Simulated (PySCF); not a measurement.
# C₄H₉NSe₂, a complex of two parts: NMR shifts and interaction energy, part 3 of 4

PySCF 2.14.0. Atoms count from 0, parts from 1. The steps go on from the part before.

### 9 Interaction energy: PBE0-D3(BJ)/def2-SVP, 700 fs

What the job is given:

```
{"job": {"kind": "inter", "xc": "PBE0", "basis": "def2-SVP", "disp": "d3bj"}, "charge": 0, "multiplicity": 1, "parts": [{"atoms": "0-2", "charge": 0, "multiplicity": 1}, {"atoms": "3-15", "charge": 0, "multiplicity": 1}]}
Se     0.467319     5.413595     1.383686
C      0.365092     3.857516     0.783333
Se     0.371575     2.234187     0.333849
C     -1.518390    -0.507057    -0.595536
N     -0.126289    -0.298578    -0.267495
C      0.326286    -1.122166     0.833895
C      0.753362    -0.549851    -1.430997
H     -2.168615    -0.119360     0.140447
H     -1.714622    -1.574951    -0.700744
H     -1.722502    -0.007580    -1.546061
H      1.352564    -0.819629     1.018302
H      0.297787    -2.170378     0.599246
H     -0.209562    -0.905314     1.774018
H      1.807552    -0.459118    -1.149816
H      0.520475     0.194825    -2.157630
H      0.614605    -1.553112    -1.840780
```

Method: PBE0-D3(BJ)/def2-SVP interaction energy, counterpoise and uncorrected, gas phase.

Log:

```text
part 1, own basis, geometry of the cluster
coarse grid: 19848 points
cycle   1  E = -4839.9562791141  dE = -1.368e+00  |g| = 1.934e-01  |ddm| = 2.487e+00
cycle   2  E = -4839.9295067680  dE =  2.677e-02  |g| = 3.590e-01  |ddm| = 4.350e-01
cycle   3  E = -4839.9635072476  dE = -3.400e-02  |g| = 7.378e-02  |ddm| = 3.414e-01
cycle   4  E = -4839.9645968590  dE = -1.090e-03  |g| = 9.313e-03  |ddm| = 6.180e-02
cycle   5  E = -4839.9645877956  dE =  9.063e-06  |g| = 9.019e-03  |ddm| = 2.209e-02
cycle   6  E = -4839.9646174802  dE = -2.968e-05  |g| = 1.613e-03  |ddm| = 1.457e-02
cycle   7  E = -4839.9646182891  dE = -8.089e-07  |g| = 8.311e-05  |ddm| = 2.344e-03
final grid: 37360 points
cycle   8  E = -4839.9645970342  dE = -6.003e-11  |g| = 1.184e-04  |ddm| = 2.739e-04
cycle   9  E = -4839.9645970127  dE =  2.158e-08  |g| = 2.884e-04  |ddm| = 4.453e-04
cycle  10  E = -4839.9645970387  dE = -2.607e-08  |g| = 1.166e-05  |ddm| = 3.128e-04
cycle  11  E = -4839.9645970387  dE =  3.638e-12  |g| = 5.605e-06  |ddm| = 1.847e-05
converged SCF energy = -4839.9645970387

part 2, own basis, geometry of the cluster
coarse grid: 9904 points
cycle   1  E = -174.0751228115  dE =  2.048e-01  |g| = 2.841e-01  |ddm| = 3.310e+00
cycle   2  E = -174.0757193878  dE = -5.966e-04  |g| = 2.963e-01  |ddm| = 7.673e-01
cycle   3  E = -174.0988068598  dE = -2.309e-02  |g| = 4.521e-02  |ddm| = 4.034e-01
cycle   4  E = -174.0991434847  dE = -3.366e-04  |g| = 1.981e-02  |ddm| = 5.153e-02
cycle   5  E = -174.0992227312  dE = -7.925e-05  |g| = 3.681e-03  |ddm| = 1.791e-02
cycle   6  E = -174.0992256459  dE = -2.915e-06  |g| = 4.888e-04  |ddm| = 4.363e-03
final grid: 92968 points
cycle   7  E = -174.1212998933  dE = -2.314e-05  |g| = 7.498e-03  |ddm| = 2.311e-02
cycle   8  E = -174.1212975207  dE =  2.373e-06  |g| = 8.098e-03  |ddm| = 1.675e-02
cycle   9  E = -174.1213148336  dE = -1.731e-05  |g| = 5.703e-04  |ddm| = 9.059e-03
cycle  10  E = -174.1213148983  dE = -6.476e-08  |g| = 1.357e-04  |ddm| = 6.001e-04
cycle  11  E = -174.1213149021  dE = -3.736e-09  |g| = 1.847e-05  |ddm| = 1.251e-04
cycle  12  E = -174.1213149022  dE = -7.401e-11  |g| = 5.338e-06  |ddm| = 3.020e-05
converged SCF energy = -174.1213149022

part 1, own basis, relaxed alone: E = -4839.9656630112 (as before)

part 2, own basis, relaxed alone: E = -174.1287199173 (as before)

cluster
final grid: 130320 points
cycle   1  E = -5014.0850174553  dE = -1.030e-02  |g| = 8.220e-02  |ddm| = 6.991e-01
cycle   2  E = -5014.0748275023  dE =  1.019e-02  |g| = 1.897e-01  |ddm| = 3.722e-01
cycle   3  E = -5014.0873230624  dE = -1.250e-02  |g| = 1.503e-02  |ddm| = 2.798e-01
cycle   4  E = -5014.0873756377  dE = -5.258e-05  |g| = 6.654e-03  |ddm| = 2.741e-02
cycle   5  E = -5014.0873856937  dE = -1.006e-05  |g| = 2.683e-03  |ddm| = 9.842e-03
cycle   6  E = -5014.0873872794  dE = -1.586e-06  |g| = 1.544e-03  |ddm| = 4.241e-03
cycle   7  E = -5014.0873879250  dE = -6.455e-07  |g| = 1.726e-04  |ddm| = 1.488e-03
cycle   8  E = -5014.0873879317  dE = -6.692e-09  |g| = 5.170e-05  |ddm| = 2.070e-04
cycle   9  E = -5014.0873879325  dE = -8.231e-10  |g| = 1.094e-05  |ddm| = 7.290e-05
converged SCF energy = -5014.0873879325

part 1 in the basis of the cluster
final grid: 130320 points
cycle   1  E = -4839.9653865951  dE = -7.899e-04  |g| = 2.467e-03  |ddm| = 1.732e-01
cycle   2  E = -4839.9653889834  dE = -2.388e-06  |g| = 2.420e-03  |ddm| = 1.264e-02
cycle   3  E = -4839.9653898668  dE = -8.834e-07  |g| = 1.871e-03  |ddm| = 5.133e-03
cycle   4  E = -4839.9653909944  dE = -1.128e-06  |g| = 3.515e-04  |ddm| = 2.420e-03
cycle   5  E = -4839.9653910067  dE = -1.238e-08  |g| = 8.538e-05  |ddm| = 3.989e-04
cycle   6  E = -4839.9653910093  dE = -2.516e-09  |g| = 2.723e-05  |ddm| = 1.391e-04
cycle   7  E = -4839.9653910094  dE = -1.819e-10  |g| = 2.428e-06  |ddm| = 2.914e-05
converged SCF energy = -4839.9653910094

part 2 in the basis of the cluster
final grid: 130320 points
cycle   1  E = -174.1238686162  dE = -2.555e-03  |g| = 1.137e-02  |ddm| = 2.039e-01
cycle   2  E = -174.1239045213  dE = -3.591e-05  |g| = 1.173e-02  |ddm| = 3.396e-02
cycle   3  E = -174.1239346061  dE = -3.008e-05  |g| = 2.796e-03  |ddm| = 1.378e-02
cycle   4  E = -174.1239365401  dE = -1.934e-06  |g| = 5.680e-04  |ddm| = 4.031e-03
cycle   5  E = -174.1239366227  dE = -8.265e-08  |g| = 8.591e-05  |ddm| = 7.316e-04
cycle   6  E = -174.1239366246  dE = -1.943e-09  |g| = 2.314e-05  |ddm| = 1.411e-04
cycle   7  E = -174.1239366248  dE = -1.583e-10  |g| = 2.593e-06  |ddm| = 3.695e-05
converged SCF energy = -174.1239366248

Interaction energy (kcal/mol)
  counterpoise       -1.305
  uncorrected        -3.450
  dispersion part    -2.522
  deformation         5.313
  binding             4.007

Decomposition of the uncorrected value (kcal/mol)
  electrostatic     -13.637
  Pauli              20.662
  orbital            -7.952
  dispersion         -2.522

Charge of each part in the cluster: -0.053 0.053
```

It took 26 s on 1 thread of AMD EPYC 9R45, shared host; peak memory 0.7 GiB.

In short: -1.31 kcal/mol with counterpoise, basis-set superposition error 2.14.

### 10 NMR shieldings: 850 fs

What the job is given:

```
{"job": {"kind": "nmr", "xc": "PBE0", "basis": "pcSseg-1", "pop": false}, "charge": 0, "multiplicity": 1, "parts": [{"atoms": "0-2", "charge": 0, "multiplicity": 1}, {"atoms": "3-15", "charge": 0, "multiplicity": 1}]}
Se     0.382959     5.513326     1.053479
C      0.449513     3.861200     0.675848
Se     0.427607     2.226850     0.306089
C     -1.864416    -0.503597    -0.600348
N     -0.425764    -0.442884    -0.309004
C     -0.073597    -1.116599     0.930943
C      0.364552    -0.890138    -1.420539
H     -2.486749    -0.116034     0.205682
H     -2.182665    -1.555020    -0.811363
H     -2.010353     0.095231    -1.506607
H      0.994602    -0.930272     1.129517
H     -0.219889    -2.184734     0.892031
H     -0.634202    -0.731797     1.796641
H      1.377888    -0.891492    -1.122408
H      0.267540    -0.174876    -2.265112
H      0.094537    -1.889160    -1.728811
```

Method: GIAO PBE0/pcSseg-1 NMR shielding, non-relativistic, gas phase.

Log:

```text
coarse grid: 62752 points
cycle   1  E = -5014.2525188830  dE = -1.368e+00  |g| = 9.621e-01  |ddm| = 3.794e+00
cycle   2  E = -5014.2370835034  dE =  1.544e-02  |g| = 6.472e-01  |ddm| = 8.163e-01
cycle   3  E = -5014.2603118088  dE = -2.323e-02  |g| = 3.624e-01  |ddm| = 7.921e-01
cycle   4  E = -5014.2946256696  dE = -3.431e-02  |g| = 1.272e-01  |ddm| = 4.386e-01
cycle   5  E = -5014.2980813421  dE = -3.456e-03  |g| = 2.170e-02  |ddm| = 1.113e-01
cycle   6  E = -5014.2981811881  dE = -9.985e-05  |g| = 6.872e-03  |ddm| = 2.593e-02
cycle   7  E = -5014.2981908878  dE = -9.700e-06  |g| = 2.437e-03  |ddm| = 8.312e-03
final grid: 130320 points
cycle   8  E = -5014.2982242981  dE =  8.422e-06  |g| = 5.593e-03  |ddm| = 9.462e-03
cycle   9  E = -5014.2981690825  dE =  5.522e-05  |g| = 1.403e-02  |ddm| = 2.379e-02
cycle  10  E = -5014.2982345391  dE = -6.546e-05  |g| = 6.083e-04  |ddm| = 1.733e-02
cycle  11  E = -5014.2982346247  dE = -8.564e-08  |g| = 1.684e-04  |ddm| = 5.857e-04
cycle  12  E = -5014.2982346324  dE = -7.634e-09  |g| = 1.595e-05  |ddm| = 1.671e-04
cycle  13  E = -5014.2982346324  dE = -6.276e-11  |g| = 3.120e-06  |ddm| = 1.583e-05
converged SCF energy = -5014.2982346324

GIAO shielding tensors (ppm)
atom      isotropic    diamagn.    paramagn.     s11        s22        s33       span
  0 Se    1538.964    2997.580   -1458.616    805.274    847.291   2964.326   2159.052
  1 C      -67.017     273.956    -340.973   -250.673   -243.528    293.150    543.823
  2 Se    1508.841    2998.507   -1489.666    739.327    751.333   3035.863   2296.536
  3 C      137.825     245.967    -108.143    109.619    120.775    183.081     73.462
  4 N      228.353     321.972     -93.618    199.982    238.275    246.803     46.821
  5 C      140.850     247.689    -106.839    116.001    120.733    185.816     69.815
  6 C      142.894     247.696    -104.802    118.861    122.114    187.707     68.847
  7 H       29.261      30.025      -0.764     24.862     27.824     35.098     10.236
  8 H       29.566      28.750       0.816     26.089     26.819     35.790      9.701
  9 H       29.183      29.912      -0.729     24.993     27.358     35.198     10.205
 10 H       29.513      31.109      -1.596     24.972     28.399     35.168     10.195
 11 H       30.340      30.707      -0.368     26.827     27.391     36.801      9.974
 12 H       29.295      30.711      -1.416     25.081     27.666     35.138     10.057
 13 H       30.573      32.104      -1.531     26.522     28.696     36.501      9.979
 14 H       29.000      30.025      -1.025     24.114     27.816     35.070     10.955
 15 H       30.389      30.314       0.075     26.670     27.515     36.982     10.312
```

Run time: 27 s. Hardware: 1 thread of AMD EPYC 9R45, shared host; peak memory 1.1 GiB.

In short: δ C1 253.9, C3 49.1, C5 46.1, C6 44.0, H14 2.72, H9 2.53 ppm.

### 11 Interaction energy: PBE0-D3(BJ)/def2-SVP, 850 fs

Same as in step 10 but for these lines:

```diff
@@ -1,2 +1,2 @@
-{"job": {"kind": "nmr", "xc": "PBE0", "basis": "pcSseg-1", "pop": false}, "charge": 0, "multiplicity": 1, "parts": [{"atoms": "0-2", "charge": 0, "multiplicity": 1}, {"atoms": "3-15", "charge": 0, "multiplicity": 1}]}
+{"job": {"kind": "inter", "xc": "PBE0", "basis": "def2-SVP", "disp": "d3bj"}, "charge": 0, "multiplicity": 1, "parts": [{"atoms": "0-2", "charge": 0, "multiplicity": 1}, {"atoms": "3-15", "charge": 0, "multiplicity": 1}]}
 Se     0.382959     5.513326     1.053479
```

Level: PBE0-D3(BJ)/def2-SVP interaction energy, counterpoise and uncorrected, gas phase.

Log:

```text
part 1, own basis, geometry of the cluster
coarse grid: 19848 points
cycle   1  E = -4839.9560683545  dE = -1.391e+00  |g| = 2.021e-01  |ddm| = 2.472e+00
cycle   2  E = -4839.9228355206  dE =  3.323e-02  |g| = 3.945e-01  |ddm| = 4.713e-01
cycle   3  E = -4839.9644776133  dE = -4.164e-02  |g| = 7.149e-02  |ddm| = 3.693e-01
cycle   4  E = -4839.9654373200  dE = -9.597e-04  |g| = 1.172e-02  |ddm| = 6.348e-02
cycle   5  E = -4839.9654256667  dE =  1.165e-05  |g| = 1.189e-02  |ddm| = 3.052e-02
cycle   6  E = -4839.9654778684  dE = -5.220e-05  |g| = 1.403e-03  |ddm| = 1.802e-02
cycle   7  E = -4839.9654784187  dE = -5.503e-07  |g| = 8.833e-05  |ddm| = 2.021e-03
final grid: 37360 points
cycle   8  E = -4839.9654533442  dE =  1.358e-09  |g| = 1.271e-04  |ddm| = 2.722e-04
cycle   9  E = -4839.9654533182  dE =  2.602e-08  |g| = 3.149e-04  |ddm| = 4.850e-04
cycle  10  E = -4839.9654533494  dE = -3.125e-08  |g| = 1.180e-05  |ddm| = 3.415e-04
cycle  11  E = -4839.9654533495  dE = -3.638e-11  |g| = 5.613e-06  |ddm| = 1.884e-05
converged SCF energy = -4839.9654533495

part 2, own basis, geometry of the cluster
coarse grid: 9904 points
cycle   1  E = -174.0789762171  dE =  1.749e-01  |g| = 2.778e-01  |ddm| = 3.301e+00
cycle   2  E = -174.0785954881  dE =  3.807e-04  |g| = 2.966e-01  |ddm| = 7.573e-01
cycle   3  E = -174.1016977088  dE = -2.310e-02  |g| = 4.469e-02  |ddm| = 3.992e-01
cycle   4  E = -174.1020254848  dE = -3.278e-04  |g| = 1.959e-02  |ddm| = 5.015e-02
cycle   5  E = -174.1021031308  dE = -7.765e-05  |g| = 3.503e-03  |ddm| = 1.729e-02
cycle   6  E = -174.1021057661  dE = -2.635e-06  |g| = 4.783e-04  |ddm| = 4.214e-03
final grid: 92968 points
cycle   7  E = -174.1242562024  dE = -2.109e-05  |g| = 7.402e-03  |ddm| = 2.242e-02
cycle   8  E = -174.1242531308  dE =  3.072e-06  |g| = 8.169e-03  |ddm| = 1.672e-02
cycle   9  E = -174.1242708119  dE = -1.768e-05  |g| = 6.695e-04  |ddm| = 9.283e-03
cycle  10  E = -174.1242709035  dE = -9.166e-08  |g| = 1.145e-04  |ddm| = 6.469e-04
cycle  11  E = -174.1242709062  dE = -2.669e-09  |g| = 1.727e-05  |ddm| = 1.095e-04
cycle  12  E = -174.1242709063  dE = -6.946e-11  |g| = 6.299e-06  |ddm| = 3.147e-05
converged SCF energy = -174.1242709063

part 1, own basis, relaxed alone: E = -4839.9656630112 (as before)

part 2, own basis, relaxed alone: E = -174.1287199173 (as before)

cluster
final grid: 130320 points
cycle   1  E = -5014.0931366843  dE = -6.719e-03  |g| = 6.701e-02  |ddm| = 5.718e-01
cycle   2  E = -5014.0856166513  dE =  7.520e-03  |g| = 1.597e-01  |ddm| = 3.156e-01
cycle   3  E = -5014.0947838536  dE = -9.167e-03  |g| = 1.045e-02  |ddm| = 2.311e-01
cycle   4  E = -5014.0948047301  dE = -2.088e-05  |g| = 5.582e-03  |ddm| = 1.901e-02
cycle   5  E = -5014.0948113880  dE = -6.658e-06  |g| = 2.476e-03  |ddm| = 7.916e-03
cycle   6  E = -5014.0948130559  dE = -1.668e-06  |g| = 1.093e-03  |ddm| = 3.524e-03
cycle   7  E = -5014.0948133745  dE = -3.186e-07  |g| = 1.286e-04  |ddm| = 1.165e-03
cycle   8  E = -5014.0948133790  dE = -4.438e-09  |g| = 4.147e-05  |ddm| = 1.732e-04
cycle   9  E = -5014.0948133795  dE = -5.657e-10  |g| = 9.429e-06  |ddm| = 6.333e-05
converged SCF energy = -5014.0948133795

part 1 in the basis of the cluster
final grid: 130320 points
cycle   1  E = -4839.9660977142  dE = -6.441e-04  |g| = 2.215e-03  |ddm| = 1.450e-01
cycle   2  E = -4839.9660997368  dE = -2.023e-06  |g| = 2.185e-03  |ddm| = 1.062e-02
cycle   3  E = -4839.9661004814  dE = -7.446e-07  |g| = 1.697e-03  |ddm| = 4.743e-03
cycle   4  E = -4839.9661014227  dE = -9.413e-07  |g| = 3.146e-04  |ddm| = 2.205e-03
cycle   5  E = -4839.9661014318  dE = -9.102e-09  |g| = 7.852e-05  |ddm| = 3.315e-04
cycle   6  E = -4839.9661014339  dE = -2.103e-09  |g| = 2.378e-05  |ddm| = 1.226e-04
cycle   7  E = -4839.9661014341  dE = -1.619e-10  |g| = 2.053e-06  |ddm| = 2.497e-05
converged SCF energy = -4839.9661014341

part 2 in the basis of the cluster
final grid: 130320 points
cycle   1  E = -174.1264950388  dE = -2.224e-03  |g| = 1.082e-02  |ddm| = 1.884e-01
cycle   2  E = -174.1265286246  dE = -3.359e-05  |g| = 1.108e-02  |ddm| = 3.083e-02
cycle   3  E = -174.1265554975  dE = -2.687e-05  |g| = 2.662e-03  |ddm| = 1.301e-02
cycle   4  E = -174.1265572656  dE = -1.768e-06  |g| = 5.482e-04  |ddm| = 3.708e-03
cycle   5  E = -174.1265573424  dE = -7.681e-08  |g| = 8.695e-05  |ddm| = 7.309e-04
cycle   6  E = -174.1265573444  dE = -2.007e-09  |g| = 2.098e-05  |ddm| = 1.340e-04
cycle   7  E = -174.1265573445  dE = -1.347e-10  |g| = 2.850e-06  |ddm| = 3.753e-05
converged SCF energy = -174.1265573445

Interaction energy (kcal/mol)
  counterpoise       -3.634
  uncorrected        -5.475
  dispersion part    -2.282
  deformation         2.952
  binding            -0.682

Decomposition of the uncorrected value (kcal/mol)
  electrostatic      -7.059
  Pauli               9.135
  orbital            -5.268
  dispersion         -2.282

Charge of each part in the cluster: -0.039 0.039
```

Run time: 27 s. Hardware: 1 thread of AMD EPYC 9R45, shared host; peak memory 0.7 GiB.

Counterpoise interaction energy: -3.63 kcal/mol.

### 12 Shielding tensors: 1000 fs

What the job is given:

```
{"job": {"kind": "nmr", "xc": "PBE0", "basis": "pcSseg-1", "pop": false}, "charge": 0, "multiplicity": 1, "parts": [{"atoms": "0-2", "charge": 0, "multiplicity": 1}, {"atoms": "3-15", "charge": 0, "multiplicity": 1}]}
Se     0.421453     5.469355     0.884428
C      0.505274     3.807280     0.564693
Se     0.490826     2.144733     0.285071
C     -1.670924    -0.221693    -0.442400
N     -0.246611    -0.482412    -0.356984
C      0.030871    -1.271797     0.821619
C      0.328280    -1.074551    -1.551380
H     -1.928692     0.309053     0.470106
H     -2.290268    -1.132385    -0.493783
H     -1.900560     0.331395    -1.317908
H      1.075424    -1.448532     0.931994
H     -0.449828    -2.266667     0.794576
H     -0.335521    -0.759288     1.722984
H      1.439388    -1.153814    -1.435981
H      0.021561    -0.471363    -2.393825
H     -0.056709    -2.100428    -1.710851
```

Method: GIAO PBE0/pcSseg-1 NMR shielding, non-relativistic, gas phase.

Log:

```text
coarse grid: 62752 points
cycle   1  E = -5014.2515609840  dE = -1.349e+00  |g| = 9.624e-01  |ddm| = 3.805e+00
cycle   2  E = -5014.2315092575  dE =  2.005e-02  |g| = 6.578e-01  |ddm| = 8.401e-01
cycle   3  E = -5014.2534306663  dE = -2.192e-02  |g| = 3.878e-01  |ddm| = 8.568e-01
cycle   4  E = -5014.2944708854  dE = -4.104e-02  |g| = 1.231e-01  |ddm| = 4.798e-01
cycle   5  E = -5014.2976555192  dE = -3.185e-03  |g| = 1.981e-02  |ddm| = 1.074e-01
cycle   6  E = -5014.2977371776  dE = -8.166e-05  |g| = 6.723e-03  |ddm| = 2.455e-02
cycle   7  E = -5014.2977470604  dE = -9.883e-06  |g| = 1.424e-03  |ddm| = 6.137e-03
final grid: 130320 points
cycle   8  E = -5014.2976726122  dE =  5.434e-07  |g| = 2.001e-03  |ddm| = 3.142e-03
cycle   9  E = -5014.2976690647  dE =  3.547e-06  |g| = 3.895e-03  |ddm| = 5.978e-03
cycle  10  E = -5014.2976735137  dE = -4.449e-06  |g| = 7.956e-04  |ddm| = 4.904e-03
cycle  11  E = -5014.2976736935  dE = -1.798e-07  |g| = 7.328e-05  |ddm| = 8.487e-04
cycle  12  E = -5014.2976736946  dE = -1.127e-09  |g| = 2.441e-05  |ddm| = 9.934e-05
cycle  13  E = -5014.2976736948  dE = -1.455e-10  |g| = 9.162e-06  |ddm| = 3.010e-05
converged SCF energy = -5014.2976736948

GIAO shielding tensors (ppm)
atom      isotropic    diamagn.    paramagn.     s11        s22        s33       span
  0 Se    1525.375    2997.553   -1472.178    786.488    819.480   2970.158   2183.670
  1 C      -70.324     274.305    -344.629   -255.525   -250.469    295.020    550.545
  2 Se    1487.499    2998.190   -1510.691    708.612    726.683   3027.202   2318.590
  3 C      140.433     247.497    -107.064    114.034    123.060    184.204     70.170
  4 N      226.632     321.645     -95.013    202.877    234.377    242.641     39.763
  5 C      140.928     247.265    -106.338    113.285    121.610    187.887     74.603
  6 C      138.849     246.040    -107.192    113.875    118.532    184.139     70.264
  7 H       29.396      31.022      -1.627     24.437     29.618     34.132      9.695
  8 H       30.047      29.794       0.253     26.673     27.344     36.124      9.451
  9 H       30.200      31.579      -1.379     25.813     28.803     35.986     10.173
 10 H       30.271      31.689      -1.418     26.083     27.860     36.869     10.786
 11 H       30.059      29.990       0.069     26.613     27.095     36.470      9.858
 12 H       29.394      30.767      -1.373     24.519     28.670     34.992     10.473
 13 H       28.731      29.273      -0.542     24.203     26.823     35.168     10.965
 14 H       29.534      30.312      -0.778     25.052     27.718     35.830     10.778
 15 H       29.757      29.123       0.634     26.260     26.856     36.157      9.897
```

Run time: 28 s. Hardware: 1 thread of AMD EPYC 9R45, shared host; peak memory 1.1 GiB.

In short: δ C1 257.2, C6 48.1, C3 46.5, C5 46.0, H13 2.99, H12 2.32 ppm.

[end of part 3 of 4]
